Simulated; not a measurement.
**H11NOSi2 (built from SMILES N.O.[SiH3][SiH3]): search for a transition state**

Wanted: the transition state of a ligand exchange through a proton shuttle (form Si1–N7, H6–O9, H2–H8 and break Si1–H2, H6–N7, H8–O9). The guess is relaxed with those distances held, a saddle search follows, and vibrations and two downhill relaxations check it.

Method: PBE0-D4, def2-SVP first, then def2-TZVP; program: unnamed code, Gaussian basis.

190 further runs of the same task are left out: 190 set aside as unsound or not needed. Runs told in other sessions of the task aren't counted.

### 1 Where the work starts

The guess: 15 atoms, charge 0, spin multiplicity 1.

Atoms are counted from 1 here; the program's logs count them from 0.

Bond lengths: Si1–H3 1.510 Å, Si1–H4 1.461 Å, Si1–Si5 2.297 Å, Si1–N7 1.856 Å, Si5–H10 1.464 Å, Si5–H11 1.466 Å, Si5–H12 1.473 Å, H6–N7 1.212 Å, N7–H13 1.012 Å, N7–H14 1.012 Å, O9–H15 0.958 Å. Angles: H3–Si1–H4 97.7°, H3–Si1–Si5 103.1°, H3–Si1–N7 94.8°, H4–Si1–Si5 135.8°, H4–Si1–N7 104.1°, Si5–Si1–N7 112.4°, Si1–Si5–H10 109.6°, Si1–Si5–H11 114.9°, Si1–Si5–H12 111.8°, H10–Si5–H11 108.5°, H10–Si5–H12 105.8°, H11–Si5–H12 105.8°, Si1–N7–H6 111.0°, Si1–N7–H13 111.5°, Si1–N7–H14 111.7°, H6–N7–H13 106.6°, H6–N7–H14 108.2°, H13–N7–H14 107.5°.

As a file:

```xyz
15

Si   -0.4866   -0.9501   -0.3029
H    -0.1469    0.0669    1.5351
H    -0.6436   -1.7389   -1.5813
H    -0.2075   -2.0745    0.5870
Si   -2.1279    0.6474   -0.4715
H     1.6912    0.2811    0.2106
N     1.1931   -0.2887   -0.7355
H     0.8121    0.5368    1.6710
O     2.0054    0.8604    1.3426
H    -3.2791    0.2580    0.3457
H    -1.7155    1.9984   -0.0799
H    -2.6353    0.7668   -1.8492
H     1.1437    0.3871   -1.4870
H     1.8221   -1.0253   -1.0285
H     2.5750    0.2747    1.8438
```

Distances that are to change: Si1–N7 1.86 Å, H6–O9 1.31 Å, H2–H8 1.08 Å, Si1–H2 2.13 Å, H6–N7 1.21 Å, H8–O9 1.28 Å.

### 2 Constrained relaxation of the guess

hold/in.yaml reads:

```yaml
crystal:
  periodic: [false, false, false]
  atoms:
    - {symbol: Si, position_ang: [-0.486600, -0.950100, -0.302900]}
    - {symbol: H, position_ang: [-0.146900, 0.066900, 1.535100]}
    - {symbol: H, position_ang: [-0.643600, -1.738900, -1.581300]}
    - {symbol: H, position_ang: [-0.207500, -2.074500, 0.587000]}
    - {symbol: Si, position_ang: [-2.127900, 0.647400, -0.471500]}
    - {symbol: H, position_ang: [1.691200, 0.281100, 0.210600]}
    - {symbol: N, position_ang: [1.193100, -0.288700, -0.735500]}
    - {symbol: H, position_ang: [0.812100, 0.536800, 1.671000]}
    - {symbol: O, position_ang: [2.005400, 0.860400, 1.342600]}
    - {symbol: H, position_ang: [-3.279100, 0.258000, 0.345700]}
    - {symbol: H, position_ang: [-1.715500, 1.998400, -0.079900]}
    - {symbol: H, position_ang: [-2.635300, 0.766800, -1.849200]}
    - {symbol: H, position_ang: [1.143700, 0.387100, -1.487000]}
    - {symbol: H, position_ang: [1.822100, -1.025300, -1.028500]}
    - {symbol: H, position_ang: [2.575000, 0.274700, 1.843800]}
basis:
  gaussian: {orbitals: def2-SVP}
hamiltonian: {xc: pbe0, dispersion: d4}
relax: {f_tol: 0.04, max_steps: 150, escape_saddle: false, constraints: [{distance: [0, 6]}, {distance: [5, 8]}, {distance: [1, 7]}, {distance: [0, 1]}, {distance: [5, 6]}, {distance: [7, 8]}]}
```

Started as:

```sh
> dft run in.yaml --threads 8 --pin off --events-out ev --progress --plain --max-ram 19148MiB
```

After this run come: Force constants to start from; Saddle search in the small basis; Saddle search in triple zeta; Vibrations at the point found; Relaxing after a step of 0.30 Å one way along the mode; Relaxing after a step of 0.30 Å the other way along the mode.

Q: Predict the outcome of this session. Wanted: imaginary mode; barrier from the start side; barrier from the end side; energy of the step; pairs that change; zero-point energy at the saddle.

As calculated:

| quantity | value |
| --- | --- |
| imaginary mode | 1407i cm⁻¹ |
| barrier from the start side | 143.8 kJ/mol |
| barrier from the end side | 145.9 kJ/mol |
| energy of the step | -2.1 kJ/mol |
| pairs that change | Si1–N7 formed, H2–H8 formed, H6–O9 formed, Si1–H2 broken, H6–N7 broken, H8–O9 broken |
| zero-point energy at the saddle | 2.890 eV |

**Reading.** The point has a single imaginary mode (1407i cm⁻¹), as a transition state must. Going downhill both ways gives the intended start and end. At PBE0-D4/def2-TZVP the electronic barrier is 143.8 kJ/mol, about 58 kT at 298 K, and the step runs 2.1 kJ/mol downhill. With so stiff a mode tunnelling counts: Wigner's rough correction is a factor of 2.9 at 298 K. A step off the saddle overshot and began above it in energy, so the link to its end is likely but not proven.

Timing: 198 of the runs behind this (inputs of 2 to 15 atoms) needed 0.05 s to 2.5 min of wall time each (median 0.62 s), on 8 threads of Arm Neoverse V2. Among them: PBE0-D4/def2-TZVP relaxation (6 runs, 2 to 10 atoms), 0.1 to 12 s each; PBE0-D4/def2-TZVPP (9 runs, 2 to 15 atoms), 0.05 to 1.9 s each; PBE0-D4/def2-SVP (5 runs, 15 atoms), 0.55 to 52 s each; PBE0-D4/def2-TZVP vibrational analysis (9 runs, 2 to 15 atoms), 0.15 to 98 s each; PBE0-D4/def2-TZVP (2 runs, 15 atoms), 2.1 to 2.5 min each. This isn't a like-for-like benchmark. The hosts were shared, so the times are rough. The program was a development build.
